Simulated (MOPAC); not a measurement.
# MNDOD run of C4H10Hg (diethylmercury)

Aim: the vertical ionisation energy of C4H10Hg (diethylmercury) at MNDOD, from 2 runs. 

Program for the calculation: MOPAC 23.2.5.

4 further runs of the same task are left out: 1 that didn't finish, 3 set aside as unsound or not needed.

## (1) The molecule

C4H10Hg has 15 atoms, charge 0, and is taken as a singlet. SMILES: `C[CH2][Hg][CH2]C`. Geometry: optimised at MNDOD.

Bond lengths: C1–C2 1.519 Å, C2–Hg3 2.117 Å, Hg3–C4 2.117 Å, C4–C5 1.519 Å, C1–H6 1.112 Å, C1–H7 1.112 Å, C1–H8 1.112 Å, C2–H9 1.110 Å, C2–H10 1.110 Å, C4–H11 1.110 Å, C4–H12 1.110 Å, C5–H13 1.112 Å, C5–H14 1.112 Å, C5–H15 1.112 Å. Some angles: C1–C2–Hg3 109.6°, C2–Hg3–C4 177.2°, Hg3–C4–C5 109.6°, C1–C2–H9 111.7°, C1–C2–H10 111.7°, Hg3–C2–H9 107.7°, Hg3–C2–H10 107.7°, C2–C1–H6 112.0°, C2–C1–H7 110.9°, C2–C1–H8 112.0°.

## (2) Vibrational wavenumbers at MNDOD

Contents of mol.mop:

```
MNDOD FORCE THERMO(298,398,100) AUX(PRECISION=9) THREADS=1
frequencies of C4H10Hg

C      0.320067 1     2.007032 1     1.770457 1
C      1.110719 1     0.709987 1     1.806316 1
Hg     0.523895 1    -0.526054 1     0.190526 1
C     -0.131864 1    -1.690718 1    -1.451565 1
C     -1.288598 1    -0.990563 1    -2.144731 1
H     -0.774422 1     1.831472 1     1.862068 1
H      0.611913 1     2.674089 1     2.611539 1
H      0.494380 1     2.576394 1     0.831009 1
H      0.931120 1     0.145889 1     2.745801 1
H      2.202169 1     0.892189 1     1.713648 1
H     -0.429458 1    -2.687163 1    -1.062239 1
H      0.732844 1    -1.828544 1    -2.134499 1
H     -0.997644 1     0.009323 1    -2.535472 1
H     -1.649945 1    -1.584339 1    -3.013284 1
H     -2.158158 1    -0.849055 1    -1.465814 1
```

Started as:

```console
$ mopac mol.mop
```

mol.out, shortened:

```text
MOPAC v23.2.5
MNDOD CALCULATION RESULTS
[...]
           Empirical Formula: C4 H10 Hg  =    15 atoms
      MOLECULAR POINT GROUP   :   C2v
[...]
 DIPOLE           X         Y         Z       TOTAL
 POINT-CHG.     0.107    -0.035     0.005     0.113
 HYBRID        -0.009     0.003    -0.000     0.010
 SUM            0.098    -0.032     0.004     0.103
          GRADIENT NORM =   0.03012
[...]
         ENERGY IS NOT MEANINGFULL. ZERO POINT ENERGY PRINTED
[...]
 FREQUENCY          -172.20         C  5 -- H 15         +11.5% (-99.9%)     10.4%
[...]
 FREQUENCY           -95.78         C  1 -- H  6         +14.5% (-99.9%)      0.5%
[...]
 FREQUENCY          3258.50         C  4 -- H 11         +12.6% ( 47.7%)     98.4%
[...]
 FREQUENCY          3260.13         C  2 -- H  9         +12.7% ( 48.0%)     95.2%
[...]
 FREQUENCY          3327.51         C  5 -- H 15         +18.3% ( 41.6%)     94.8%
[...]
 FREQUENCY          3327.92         C  1 -- H  6         +18.4% ( 41.6%)     97.6%
[...]
   TEMP. (K)   PARTITION FUNCTION   H.O.F.    ENTHALPY  HEAT CAPACITY ENTROPY
                                   KCAL/MOL   CAL/MOLE    CAL/K/MOL  CAL/K/MOL
 298.00  VIB.     0.8898D+03                  3687.2675    21.5874    25.8688
         ROT.     0.1245D+06                   888.3052     2.9809    26.2950
         INT.     0.1108D+09                  4575.5728    24.5683    52.1639
         TRA.     0.4023D+28                  1480.5087     4.9681    42.5492
         TOT.                       13.704    6056.0815    29.5365    94.7131
 298.00  VIB.     0.8898D+03                  3687.2675    21.5874    25.8688
         ROT.     0.1245D+06                   888.3052     2.9809    26.2950
[...]
           FORCE CONSTANT IN CARTESIAN COORDINATES (Millidynes/A)
    ATOM   CHEMICAL       X               Y               Z
   NUMBER   SYMBOL  FORCE CONSTANT  FORCE CONSTANT  FORCE CONSTANT
      1       C        9.025798        8.604963        8.927203
      2       C        8.023871        5.335735        8.197393
      3      Hg        0.784298        3.676034        0.447207
      4       C        8.120525        5.239313        8.197161
      5       C        9.058181        8.572658        8.927125
      6       H        1.417410        1.661683        4.345297
      7       H        1.453139        5.261323        0.700337
      8       H        1.660411        1.888706        3.875273
      9       H        1.578008        1.692050        3.875595
     10       H        1.359505        1.471333        4.314815
[...]
 * JOB ENDED NORMALLY *
[...]
```

It took 0.1 s on 1 thread of Arm Neoverse V2, shared host.

## (3) The doublet cation: the energy at MNDOD

Contents of calc.mop:

```
MNDOD CHARGE=1 DISP 1SCF DOUBLET UHF AUX(PRECISION=9) THREADS=1
C4H10Hg energy

C 0.320067 1 2.007032 1 1.770457 1
C 1.110719 1 0.709987 1 1.806316 1
Hg 0.523895 1 -0.526054 1 0.190526 1
C -0.131864 1 -1.690718 1 -1.451565 1
C -1.288598 1 -0.990563 1 -2.144731 1
H -0.774422 1 1.831472 1 1.862068 1
H 0.611913 1 2.674089 1 2.611539 1
H 0.494380 1 2.576394 1 0.831009 1
H 0.931120 1 0.145889 1 2.745801 1
H 2.202169 1 0.892189 1 1.713648 1
H -0.429458 1 -2.687163 1 -1.062239 1
H 0.732844 1 -1.828544 1 -2.134499 1
H -0.997644 1 0.009323 1 -2.535472 1
H -1.649945 1 -1.584339 1 -3.013284 1
H -2.158158 1 -0.849055 1 -1.465814 1
```

Started as:

```console
$ mopac calc.mop
```

calc.out, shortened:

```text
MOPAC v23.2.5
MNDOD CALCULATION RESULTS
[...]
           Empirical Formula: C4 H10 Hg  =    15 atoms
      MOLECULAR POINT GROUP   :   C2v
[...]
     SCF FIELD WAS ACHIEVED
[...]
                              SUM =        207.51409 KCAL/MOL = FINAL HEAT OF FORMATION
          TOTAL ENERGY            =       -674.25386 EV
          ELECTRONIC ENERGY       =      -2394.26475 EV
          CORE-CORE REPULSION     =       1720.01089 EV
          COSMO AREA              =        145.34 SQUARE ANGSTROMS
          COSMO VOLUME            =        127.09 CUBIC ANGSTROMS
          IONIZATION POTENTIAL    =         15.153470 EV
          ALPHA SOMO LUMO (EV)    =        -15.153 -6.024
          BETA  SOMO LUMO (EV)    =        -15.579 -7.802
          NO. OF ALPHA ELECTRONS  =         14
          NO. OF BETA  ELECTRONS  =         13
          MOLECULAR WEIGHT        =        258.7130         POINT GROUP:  C2v
[...]
              NET ATOMIC CHARGES AND DIPOLE CONTRIBUTIONS
  ATOM NO.   TYPE          CHARGE      No. of ELECS.   s-Pop       p-Pop
    1          C          -0.009297        4.0093     1.21723     2.79207
    2          C           0.069674        3.9303     1.24895     2.68138
    3         Hg           0.259383        1.7406     1.28247     0.45815
    4          C           0.069674        3.9303     1.24895     2.68138
    5          C          -0.009294        4.0093     1.21722     2.79207
    6          H           0.033616        0.9664     0.96638
    7          H           0.073852        0.9261     0.92615
    8          H           0.033758        0.9662     0.96624
    9          H           0.084320        0.9157     0.91568
   10          H           0.084385        0.9156     0.91562
   11          H           0.084392        0.9156     0.91561
   12          H           0.084314        0.9157     0.91569
[...]
 DIPOLE           X         Y         Z       TOTAL
 POINT-CHG.    -0.442     0.455    -0.166     0.656
 HYBRID         0.121    -0.124     0.045     0.179
 SUM           -0.321     0.331    -0.121     0.477
[...]
                    (S**2)  =    0.907783
[...]
 * JOB ENDED NORMALLY *
[...]
```

It took 0.02 s on 1 thread of Arm Neoverse V2, shared host.

## (4) Summary of results

At MNDOD:

```
                                          quantity                  value
                   run 2, MNDOD: heat of formation          13.7 kcal/mol
          run 2, MNDOD: lowest harmonic wavenumber  172i cm⁻¹ (imaginary)
         run 2, MNDOD: highest harmonic wavenumber              3328 cm⁻¹
                      doublet cation: total energy           -24.77837 Eh
        doublet cation: HOMO energy (over α and β)              -15.15 eV
        doublet cation: LUMO energy (over α and β)               -7.80 eV
                 doublet cation: heat of formation         207.5 kcal/mol
                              doublet cation: ⟨S²⟩                  0.908
vertical ionisation energy (to the doublet cation)               8.404 eV
```

**Reading.** Removing an electron at fixed nuclei costs 8.40 eV (811 kJ/mol). 2 modes are imaginary (lowest 172i cm⁻¹): a higher-order saddle point. ⟨S²⟩ (doublet cation) is 0.91 where a pure doublet has 0.75: the reference is spin-contaminated.
